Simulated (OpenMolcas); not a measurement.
# A workflow on InNH3Cl (SMILES [NH2][InH][Cl])

We compute the energy (HF/ANO-RCC-MB), then the energy (CASSCF(2,2)/ANO-RCC-VDZP), then the energy along one coordinate (CASPT2(2,2)/ANO-RCC-VDZP), then an energy scan (SC-NEVPT2(2,2)/ANO-RCC-VDZP), then an energy scan (MC-PDFT[tPBE](2,2)/ANO-RCC-VDZP) of InNH3Cl. 

The results are computed with OpenMolcas 26.06.

## Step 1: Starting point

InNH3Cl: 6 atoms, total charge 0, spin state singlet. As SMILES, `[NH2][InH][Cl]`. The coordinates come from a PBE0-D4/def2-TZVP relaxation.

Bond lengths: N1–In2 1.995 Å, In2–Cl3 2.339 Å, N1–H4 1.007 Å, N1–H5 1.008 Å, In2–H6 1.693 Å. Angles: N1–In2–Cl3 109.2°, N1–In2–H6 131.5°, Cl3–In2–H6 119.1°, In2–N1–H4 121.6°, In2–N1–H5 118.5°, H4–N1–H5 111.0°.

## Step 2: The energy at HF/ANO-RCC-MB (DKH2) (run 1)

mol.xyz reads:

```xyz
6

N     -1.020800     0.188100    -0.504100
In     0.792100     0.148600     0.327900
Cl     0.990800    -1.771000     1.649200
H     -1.219400     0.761400    -1.308200
H     -1.558200    -0.664500    -0.526800
H      2.057500     1.273400     0.315800
```

step1.inp reads:

```
&gateway
 coord
 mol.xyz
 basis
 ANO-RCC-MB
 group
 NoSym

&seward

&scf
 prorbitals
 0

&localisation
 occupied
 freeze
 pipek-mezey

&localisation
 fileorb
 $Project.LocOrb
 virtual
 pipek-mezey
```

On the command line:

```bash
$ export MOLCAS_MEM=1860
$ pymolcas step1.inp > step1.log
```

The log of the run, cut to the lines that bear on the results:

```text
--- Start Module: gateway ---
[...]
--- Stop Module: gateway /rc=_RC_ALL_IS_WELL_ ---
[...]
      Basis functions           44
[...]
       Convergence after  10 Iterations
[...]
::    Total SCF energy                              -6394.1415422032
[...]
      Total spin, S                                     0.0000000000
[...]
      Total electronic charge=   76.000000
      Total            charge=   -0.000000
[...]
      Dipole Moment (debye):
      Origin of the operator (angstrom)=    0.6629   -0.2447    0.5198
                   X= -7.2084E-01               Y=  2.4768E+00               Z= -3.0532E+00           Total=  3.9970E+00
      Quadrupole Moment (debye*angstrom):
[...]
--- Start Module: localisation ---
[...]
--- Stop Module: localisation /rc=_RC_ALL_IS_WELL_ ---
--- Start Module: localisation ---
[...]
--- Stop Module: localisation /rc=_RC_ALL_IS_WELL_ ---
[...]
```

Wall time 5.4 s (1 thread of Arm Neoverse V1, shared host); peak memory 0.42 GiB.

## Step 3: A single-point energy at CASSCF(2,2)/ANO-RCC-VDZP (DKH2, RICD fitting) (run 2)

mol.xyz is that of step 2.

step2.input reads:

```
* ClH3InN CASSCF

&GATEWAY
  COORD=mol.xyz
  BASIS=ANO-RCC-MB
  GROUP=NoSym

&SEWARD

&RASSCF
  FILEORB=$CurrDir/step1.LocOrb
  ALTER=2
  1 33 38
  1 39 41
  SPIN=1
  NACTEL=2 0 0
  INACTIVE=37
  RAS2=2
  ORBLISTING=Nothing
>>> COPY $Project.RunFile RUNFIL1
>>> COPY $Project.RasOrb INPORB

&GATEWAY
  COORD=mol.xyz
  BASIS=ANO-RCC-VDZP
  GROUP=NoSym
  RICD

&SEWARD
>>> COPY $Project.RunFile RUNFIL2

&EXPBAS

&RASSCF
  FILEORB=$Project.ExpOrb
  SPIN=1
  NACTEL=2 0 0
  INACTIVE=37
  RAS2=2
  ORBLISTING=Nothing
```

On the command line:

```bash
$ export MOLCAS_MEM=1860
$ pymolcas step2.input > step2.log
```

The log of the run, cut to the lines that bear on the results:

```text
--- Start Module: gateway ---
[...]
      Basis functions           44
[...]
      Number of active orbitals                  2
[...]
      Spin quantum number                      0.0
[...]
      Active orbitals                            2
[...]
      Number of CSFs                             3
[...]
      Number of root(s) required                 1
[...]
      Convergence after 19 iterations
[...]
      printout of CI-coefficients larger than  0.05 for root  1
      energy=   -6394.155566
      conf/sym  11     Coeff  Weight
             1  20   0.99243 0.98491
             3  02  -0.12284 0.01509
      Natural orbitals and occupation numbers for root  1
      sym 1:   1.969823   0.030177
      ************************************************************************************************************************
      *                                                    Final results                                                     *
[...]
::    RASSCF root number  1 Total energy:  -6394.15556564
[...]
      Basis functions           90
[...]
      Convergence after 18 iterations
[...]
::    RASSCF root number  1 Total energy:  -6394.31420507
[...]
      Total electronic charge=   76.000000
      Total            charge=   -0.000000
[...]
```

Wall time 23 s (1 thread of Arm Neoverse V1, shared host); peak memory 0.42 GiB.

## Step 4: The energy along one coordinate at CASPT2(2,2)/ANO-RCC-VDZP (DKH2, RICD fitting, ipea shift 0.25 Eh, pt2 variant SS) (run 3)

step3.inp reads:

```
>>> EXPORT MOLCAS_PRINT=2
>>> COPY $CurrDir/step2.RasOrb $Project.RasOrb
>>> ForEach K in (1, 2, 3, 4, 5, 6, 7, 8, 9)
&GATEWAY
Coord=$CurrDir/point$K.xyz
Basis=ANO-RCC-VDZP
Group=NoSym
RICD
&SEWARD
&RASSCF
FileOrb=$Project.RasOrb
Spin=1
Nactel=2 0 0
Inactive=37
Ras2=2
OrbListing=Nothing
&CASPT2
Imaginary=0.2
Frozen=24
>>> EndDo
```

On the command line:

```bash
$ export MOLCAS_MEM=1860
$ pymolcas step3.inp > step3.log
```

The log of the run:

```text
--- Start Module: gateway ---

                                              &GATEWAY

                       available to each process: 1.9 GB of memory, 1 thread

++    Symmetry information:
      ---------------------

                    Character Table for C1

                             E
                    a        1  x, y, xy, Rz, z, xz, Ry, yz, Rx, I
--

++    Basis set information:
      ----------------------

      Basis set label: N.ANO-RCC...3S2P1D.

      Electronic valence basis set:
      ------------------
      Associated Effective Charge   7.000000 au
      Associated Actual Charge      7.000000 au
      Nuclear Model: Point charge

      Shell  nPrim  nBasis  Cartesian Spherical Contaminant
         s      14       3        X
         p       9       2        X
         d       4       1                 X

      Basis set label: IN.ANO-RCC...6S5P3D1F.

      Electronic valence basis set:
      ------------------
      Associated Effective Charge  49.000000 au
      Associated Actual Charge     49.000000 au
      Nuclear Model: Point charge

      Shell  nPrim  nBasis  Cartesian Spherical Contaminant
         s      22       6        X
         p      19       5        X
         d      13       3                 X
         f       5       1                 X

      Basis set label: CL.ANO-RCC...4S3P1D.

      Electronic valence basis set:
      ------------------
      Associated Effective Charge  17.000000 au
      Associated Actual Charge     17.000000 au
      Nuclear Model: Point charge

      Shell  nPrim  nBasis  Cartesian Spherical Contaminant
         s      17       4        X
         p      12       3        X
         d       5       1                 X

      Basis set label: H.ANO-RCC...2S1P.

      Electronic valence basis set:
      ------------------
      Associated Effective Charge   1.000000 au
      Associated Actual Charge      1.000000 au
      Nuclear Model: Point charge

      Shell  nPrim  nBasis  Cartesian Spherical Contaminant
         s       8       2        X
         p       4       1        X
--

++    Molecular structure info:
      -------------------------

                    ************************************************
                    **** Cartesian Coordinates / bohr, angstrom ****
                    ************************************************

     Center  Label                x              y              z                     x              y              z
        1      N1              -1.587160       0.348008      -0.795715             -0.839889       0.184158      -0.421074
        2      IN2              1.496852       0.280813       0.619641              0.792100       0.148600       0.327900
        3      CL3              1.872341      -3.346705       3.116536              0.990800      -1.771000       1.649200
        4      H4              -1.962460       1.431388      -2.315243             -1.038489       0.757458      -1.225174
        5      H5              -2.602699      -1.263172      -0.838611             -1.377289      -0.668442      -0.443774
        6      H6               3.888112       2.406377       0.596776              2.057500       1.273400       0.315800

                    ***************************************
                    *    InterNuclear Distances / bohr    *
                    ***************************************

               1 N1            2 IN2           3 CL3           4 H4            5 H5            6 H6
    1 N1       0.000000
    2 IN2      3.393947        0.000000
    3 CL3      6.397246        4.419770        0.000000
    4 H4       1.903557        4.680193        8.187802        0.000000
    5 H5       1.905010        4.617002        6.325368        3.138631        0.000000
    6 H6       6.012862        3.199479        6.596248        6.607544        7.593191        0.000000

                    *******************************************
                    *    InterNuclear Distances / angstrom    *
                    *******************************************

               1 N1            2 IN2           3 CL3           4 H4            5 H5            6 H6
    1 N1       0.000000
    2 IN2      1.796000        0.000000
    3 CL3      3.385277        2.338841        0.000000
    4 H4       1.007319        2.476652        4.332798        0.000000
    5 H5       1.008088        2.443212        3.347241        1.660892        0.000000
    6 H6       3.181870        1.693091        3.490584        3.496562        4.018144        0.000000

                    **************************************
                    *    Valence Bond Angles / degree    *
                    **************************************
                          Atom centers                 Phi
                      4 H4       1 N1       5 H5       110.99
--

            Nuclear Potential Energy            360.99170255 au

--- Stop Module: gateway /rc=_RC_ALL_IS_WELL_ ---
--- Module gateway spent 6 seconds ---

--- Start Module: seward ---

                                              &SEWARD

                       available to each process: 1.9 GB of memory, 1 thread

[... 134 lines left out ...]
      Convergence after 16 iterations
[... 12 lines left out ...]
      conf/sym  11     Coeff  Weight
[... 14 lines left out ...]
      RASSCF energy for state  1                  -6394.28931737
[... 42 lines left out ...]
      Dipole Moment (debye):
[... 128 lines left out ...]
      Imaginary shift                            0.20
[... 49 lines left out ...]
      Total energy:           -6395.0051136633
[... 284 lines left out ...]
                                         RASSCF iterations: Energy and convergence statistics
[... 22 lines left out ...]
      energy=   -6394.314204
[... 11 lines left out ...]
++    Final optimization conditions:
[... 17 lines left out ...]
      Von Neumann Entropy (Root   1) =  0.09710
[... 115 lines left out ...]
 ###    WARNING: User changed nr of frozen orbitals.                         ###
[... 87 lines left out ...]
      Reference energy:       -6394.3142038379
[... 219 lines left out ...]
      Nuclear repulsion energy =  337.71016538
[... 90 lines left out ...]
      printout of CI-coefficients larger than  0.05 for root  1
[... 9 lines left out ...]
      *                                                    Final results                                                     *
[... 19 lines left out ...]
::    RASSCF root number  1 Total energy:  -6394.30494594
[... 104 lines left out ...]
      Spin density orbitals for root   1 are written to the SPDORB.1 file
[... 97 lines left out ...]
  FINAL CASPT2 RESULT:
[... 31 lines left out ...]
::    CASPT2 Root  1     Total energy:  -6395.01203064
[... 280 lines left out ...]
      Note: transformation to natural orbitals
[... 8 lines left out ...]
      Natural orbitals and occupation numbers for root  1
[... 20 lines left out ...]
      Final state energy(ies):
[... 107 lines left out ...]
      Natural orbitals for root   1 are written to the RASORB.1 file
[... 72 lines left out ...]
 Compute H0 matrices for state    1
[... 35 lines left out ...]
      Reference weight:           0.83110
[... 295 lines left out ...]
      Convergence after 20 iterations
[... 12 lines left out ...]
      conf/sym  11     Coeff  Weight
[... 14 lines left out ...]
      RASSCF energy for state  1                  -6394.23314255
[... 42 lines left out ...]
      Dipole Moment (debye):
[... 129 lines left out ...]
      Imaginary shift                            0.20
[... 49 lines left out ...]
      Total energy:           -6394.9297063326
[... 286 lines left out ...]
                                         RASSCF iterations: Energy and convergence statistics
[... 22 lines left out ...]
      energy=   -6394.219219
[... 11 lines left out ...]
++    Final optimization conditions:
[... 17 lines left out ...]
      Von Neumann Entropy (Root   1) =  0.91269
[... 116 lines left out ...]
 ###    WARNING: User changed nr of frozen orbitals.                         ###
[... 86 lines left out ...]
      Reference energy:       -6394.2192188259
[... 221 lines left out ...]
      Nuclear repulsion energy =  286.87475499
[... 90 lines left out ...]
      printout of CI-coefficients larger than  0.05 for root  1
[... 9 lines left out ...]
      *                                                    Final results                                                     *
[... 19 lines left out ...]
::    RASSCF root number  1 Total energy:  -6394.21883595
[... 105 lines left out ...]
      Spin density orbitals for root   1 are written to the SPDORB.1 file
[... 95 lines left out ...]
  FINAL CASPT2 RESULT:
[... 30 lines left out ...]
::    CASPT2 Root  1     Total energy:  -6394.90710623
[... 280 lines left out ...]
      Note: transformation to natural orbitals
[... 8 lines left out ...]
      Natural orbitals and occupation numbers for root  1
[... 20 lines left out ...]
      Final state energy(ies):
[... 107 lines left out ...]
      Natural orbitals for root   1 are written to the RASORB.1 file
[... 72 lines left out ...]
 Compute H0 matrices for state    1
[... 31 lines left out ...]
      Reference weight:           0.83545
[... 295 lines left out ...]
      Convergence after 11 iterations
[... 12 lines left out ...]
      conf/sym  11     Coeff  Weight
[... 14 lines left out ...]
      RASSCF energy for state  1                  -6394.21851558
[... 42 lines left out ...]
      Dipole Moment (debye):
[... 56 lines left out ...]
      NBO located      1.000 non-bonded electrons on atom IN2
      NBO located      1.000 non-bonded electrons on atom IN2
      NBO located      1.000 non-bonded electrons on atom IN2
      NBO located      1.000 non-bonded electrons on atom IN2
      NBO located      1.000 non-bonded electrons on atom IN2
      NBO located      1.015 non-bonded electrons on atom CL3
      NBO located      0.991 non-bonded electrons on atom CL3
      NBO located      1.000 non-bonded electrons on atom CL3
      NBO located      1.000 non-bonded electrons on atom CL3
      NBO located      1.000 non-bonded electrons on atom CL3
      NBO located      1.000 non-bonded electrons on atom CL3
      NBO located      1.000 non-bonded electrons on atom CL3
      The remaining    8.161 electrons are to be considered as diffuse
--

--

      Average orbitals are written to the RASORB file
      Natural orbitals for root   1 are written to the RASORB.1 file
      Spin density orbitals for root   1 are written to the SPDORB.1 file

--- Stop Module: rasscf /rc=_RC_ALL_IS_WELL_ ---
--- Module rasscf spent 4 seconds ---

--- Start Module: caspt2 ---

                                              &CASPT2

                       available to each process: 1.9 GB of memory, 1 thread

 ###############################################################################
 ###    WARNING: User changed nr of frozen orbitals.                         ###
 ###############################################################################

++    Wave function specifications:
      -----------------------------

      Number of closed shell electrons          26
      Number of electrons in active shells       2
      Max number of holes in RAS1 space          0
      Max number of electrons in RAS3 space      0
      Number of inactive orbitals               13
      Number of active orbitals                  2
      Number of secondary orbitals              51
      Spin quantum number                      0.0
      State symmetry                             1
      Number of CSFs                             3
      Number of CASSCF root(s) available         1
      CASPT2 state passed to geometry opt.       1
      A file JOBMIX will be created
      This is a CASSCF or RASSCF reference function
--

++    Orbital specifications:
      -----------------------

      Symmetry species                           1
                                                 a
      Frozen orbitals                           24
      Inactive orbitals                         13
      Active orbitals                            2
      Secondary orbitals                        51
      Deleted orbitals                           0
      Number of basis functions                 90
--

++    CASPT2 specifications:
      ----------------------

      Type of calculation                        SS-CASPT2
      Fock operator                              state-specific
      IPEA shift                                 0.25
      Real shift                                 0.00
      Imaginary shift                            0.20
      The input orbitals will be transformed to quasi-canonical
--

--------------------------------------------------------------------------------
 Estimated memory requirements:
  POLY3 :                   250070
  RHS:                      508756
  SIGMA :                   491332
  PRPCTL:                        0
 Available workspace:    232487196

++ CASPT2 computation for group   1

********************************************************************************
 Multi-State initialization phase begins for group   1
--------------------------------------------------------------------------------
********************************************************************************
 Compute H0 matrices for state    1
--------------------------------------------------------------------------------
--------------------------------------------------------------------------------
 H0 matrices have been computed.

********************************************************************************
  CASPT2 EQUATION SOLUTION
--------------------------------------------------------------------------------

  Total nr of CASPT2 parameters:
   Before reduction:      316400
   After  reduction:      309177

 Variance of |WF0>:       2.9522523834

 The contributions to the second order correlation energy in atomic units.
-----------------------------------------------------------------------------------------------------------------------------
  IT.      VJTU        VJTI        ATVX        AIVX        VJAI        BVAT        BJAT        BJAI        TOTAL       RNORM
-----------------------------------------------------------------------------------------------------------------------------
   1    -0.000000   -0.000001    0.000000   -0.010632   -0.016533   -0.000005   -0.065931   -0.590171   -0.683273    0.000711
   2    -0.000000   -0.000001    0.000000   -0.010654   -0.016538   -0.000005   -0.065975   -0.590176   -0.683349    0.000038
   3    -0.000000   -0.000001    0.000000   -0.010655   -0.016538   -0.000005   -0.065975   -0.590176   -0.683349    0.000004
-----------------------------------------------------------------------------------------------------------------------------

  FINAL CASPT2 RESULT:

      Reference energy:       -6394.2185155838
      E2 (Non-variational):      -0.6833489022
      Shift correction:          -0.0028900999
      E2 (Variational):          -0.6862390021
      Total energy:           -6394.9047545859
      Residual norm:              0.0000002440
      Reference weight:           0.83562

      Contributions to the CASPT2 correlation energy
      Active & Virtual Only:         -0.0000045214
      One Inactive Excited:          -0.0766292214
      Two Inactive Excited:          -0.6067151594

++ Denominators, etc.
--------------------------------------------------------------------------------------------------------------
 Report on small energy denominators, large coefficients, and large energy contributions.
CASE  SYMM ACTIVE-MIX  NON-ACTIVE INDICES          DENOMINATOR     RHS VALUE       COEFFICIENT     CONTRIBUTION
ATVX     1  Mu1.0001  Se1.040                       0.26623614      0.00000454      0.00002109      0.00000000
ATVX     1  Mu1.0002  Se1.040                       0.29268909     -0.00000038      0.00000085     -0.00000000
BJATP    1  Mu1.0002  In1.034 Se1.059 Se1.058       2.41155102      0.06480267     -0.02641321     -0.00171165
[... 20 lines of this table left out ...]
BJAIM    1  Se1.055 In1.036 Se1.055 In1.037         2.33355954     -0.14949453      0.06360339     -0.00950836
--

   (Skipping property calculation,
    use PROP keyword to activate)
--

  Total CASPT2 energies:
::    CASPT2 Root  1     Total energy:  -6394.90475459

  A NEW JOBIPH FILE NAMED 'JOBMIX' IS PREPARED.
********************************************************************************
--- Stop Module: caspt2 /rc=_RC_ALL_IS_WELL_ ---
--- Module caspt2 spent 1 second ---

>>> END FOREACH

.##################.
.# Happy landing! #.
.##################.

    Timing: Wall=163.09 User=148.78 System=13.81
```

Run time: 2.7 min. Hardware: 1 thread of Arm Neoverse V1, shared host; peak memory 0.37 GiB.

The scan, from its lowest point:

```csv
In2–N1 (Å),energy (kJ/mol)
1.796,51.9
1.995,0.0
2.195,33.8
2.494,132.7
2.893,249.9
3.392,301.6
3.990,309.3
4.788,312.7
5.985,315.4
```

(Part 1 of 3 ends here.)
